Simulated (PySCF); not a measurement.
# CH4GaO (SMILES C[O][GaH]): levels of theory compared

Aim: a comparison of 6 runs (U-revPBE/aug-cc-pVDZ, U-wB97M-V/aug-cc-pVDZ, U-wB97X/aug-cc-pVDZ, UB2PLYP/aug-cc-pVDZ, UM06-2X/aug-cc-pVDZ, USVWN5/aug-cc-pVDZ) of CH4GaO. The job is set up through a Python script.

Program for the calculation: PySCF 2.14.0.

1 further run of the same task is left out (set aside as unsound or not needed).

### Step 1. The system as given

The species is CH4GaO (7 atoms), meant as a doublet with charge 0. As SMILES, `C[O][GaH]`. The C1–O2 distance was set to 3.082 Å, away from the relaxed value. At this shape a bond of the SMILES string is far longer than usual.

Bond lengths: O2–Ga3 1.791 Å, C1–H4 1.097 Å, C1–H5 1.096 Å, C1–H6 1.096 Å, Ga3–H7 1.601 Å. Angles: O2–Ga3–H7 112.5°, H4–C1–H5 107.9°, H4–C1–H6 107.8°, H5–C1–H6 107.9°.

### Step 2. The energy at U-revPBE/aug-cc-pVDZ (run 1)

job.py reads:

```python
from pyscf import gto, dft

molecule = gto.M(
    atom='''
C     -1.672848     1.981208    -0.648834
O      0.330900    -0.104600     0.414200
Ga     0.839900    -1.651900    -0.329800
H     -2.111648     1.705408    -1.616034
H     -1.174748     2.949608    -0.769834
H     -2.492248     2.110808     0.066966
H      1.908900    -2.439800     0.564100
''',
    verbose=3,
    spin=1,
    basis='aug-cc-pvdz',
    charge=0,
    max_memory=1860,
)

ks = dft.UKS(molecule)
ks.xc = 'revpbe'
ks.grids.level = 5
ks.conv_tol = 1e-10
ks.kernel()
if not ks.converged:
    ks = ks.newton().run(ks.mo_coeff, ks.mo_occ)

e_tot = ks.e_tot
print('E(%s) = %.9f' % ('REVPBE', e_tot))
```

On the command line:

```
$ OMP_NUM_THREADS=1 python job.py
```

Standard output:

```text
WARN: HOMO -0.235599980164274 >= LUMO -0.235599980164275

converged SCF energy = -2040.24064647724  <S^2> = 0.87789449  2S+1 = 2.1240475
E(REVPBE) = -2040.240646477
```

It took 75 s on 1 thread of Arm Neoverse V1, shared host; peak memory 0.67 GiB.

### Step 3. A single-point energy at U-wB97M-V/aug-cc-pVDZ (run 2)

mol.xyz reads:

```xyz
7
CH4GaO
C     -1.672848     1.981208    -0.648834
O      0.330900    -0.104600     0.414200
Ga     0.839900    -1.651900    -0.329800
H     -2.111648     1.705408    -1.616034
H     -1.174748     2.949608    -0.769834
H     -2.492248     2.110808     0.066966
H      1.908900    -2.439800     0.564100
```

calc.py reads:

```python
from pyscf import gto, dft

molecule = gto.M(
    atom='mol.xyz',
    charge=0,
    verbose=3,
    basis='aug-cc-pvdz',
    spin=1,
    max_memory=1860,
)

mf = dft.UKS(molecule)
mf.xc = 'wb97m-v'
mf.conv_tol = 1e-10
mf.nlcgrids.level = 1
mf.grids.level = 5
mf.kernel()
if not mf.converged:
    mf = mf.newton().run(mf.mo_coeff, mf.mo_occ)

etot = mf.e_tot
print('Final energy', etot)
```

On the command line:

```
$ OMP_NUM_THREADS=1 python calc.py
```

Standard output:

```text
converged SCF energy = -2040.22894235669  <S^2> = 0.7533179  2S+1 = 2.0033151
Final energy -2040.2289423566947
```

It took 5 min on 1 thread of Arm Neoverse V1, shared host; peak memory 0.74 GiB.

Runs 3 to 5 aren't shown in full; the table further down has their settings and results.

### Step 4. The energy at USVWN5/aug-cc-pVDZ (run 6)

job.py reads:

```python
from pyscf import gto, dft

system = gto.M(
    atom='''
C     -1.672848     1.981208    -0.648834
O      0.330900    -0.104600     0.414200
Ga     0.839900    -1.651900    -0.329800
H     -2.111648     1.705408    -1.616034
H     -1.174748     2.949608    -0.769834
H     -2.492248     2.110808     0.066966
H      1.908900    -2.439800     0.564100
''',
    max_memory=1860,
    spin=1,
    verbose=3,
    basis='aug-cc-pvdz',
    charge=0,
)

mf = dft.UKS(system)
mf.xc = 'svwn'
mf.grids.level = 5
mf.conv_tol = 1e-10
mf.kernel()
if not mf.converged:
    mf = mf.newton().run(mf.mo_coeff, mf.mo_occ)

etot = mf.e_tot
print('E(%s) = %.9f' % ('SVWN5', etot))
```

On the command line:

```
$ OMP_NUM_THREADS=1 python job.py
```

Standard output:

```text
SCF not converged.
SCF energy = -2036.43775356002 after 50 cycles  <S^2> = 0.76611505  2S+1 = 2.0160506
converged SCF energy = -2036.43775356162  <S^2> = 0.7661115  2S+1 = 2.0160471
E(SVWN5) = -2036.437753562
```

It took 68 s on 1 thread of Arm Neoverse V1, shared host; peak memory 0.48 GiB.

### Step 5. All runs side by side

| run | level | nlc grid | frozen core orbitals | energy (Eh) | dipole moment (D) | HOMO energy (eV) | LUMO energy (eV) | wall time |
| --- | --- | --- | --- | --- | --- | --- | --- | --- |
| 1 | U-revPBE/aug-cc-pVDZ | – | – | -2040.240646 | 3.66 | -5.33 | -4.70 | 75 s |
| 2 | U-wB97M-V/aug-cc-pVDZ | 1 | – | -2040.228942 | 5.06 | -8.62 | -2.18 | 5 min |
| 3 | U-wB97X/aug-cc-pVDZ | – | – | -2040.397919 | 5.08 | -8.85 | -2.20 | 2 min |
| 4 | UB2PLYP/aug-cc-pVDZ | – | 11 | -2039.893903 | 5.16 | -7.88 | -3.00 | 91 s |
| 5 | UM06-2X/aug-cc-pVDZ | – | – | -2040.333373 | 5.26 | -7.65 | -3.27 | 3.3 min |
| 6 | USVWN5/aug-cc-pVDZ | – | – | -2036.437754 | 3.85 | -5.30 | -4.98 | 68 s |

### Step 6. Summary of results

| quantity | value |
| --- | --- |
| run 6: total energy | -2036.43775 Eh |
| run 6: dipole moment | 3.85 D |
| run 6: HOMO energy (highest over α and β) | -5.30 eV |
| run 6: LUMO energy (lowest over α and β) | -4.98 eV |
| run 6: ⟨S²⟩ | 0.766 |

The dipole moment (its size) runs from 3.66 D (U-revPBE/aug-cc-pVDZ) to 5.26 D (UM06-2X/aug-cc-pVDZ). Totals of different functionals can't be ranked against each other. Spin contamination of the reference: run 1 ⟨S²⟩ = 0.88. All runs together took 14 min, the longest 5 min.
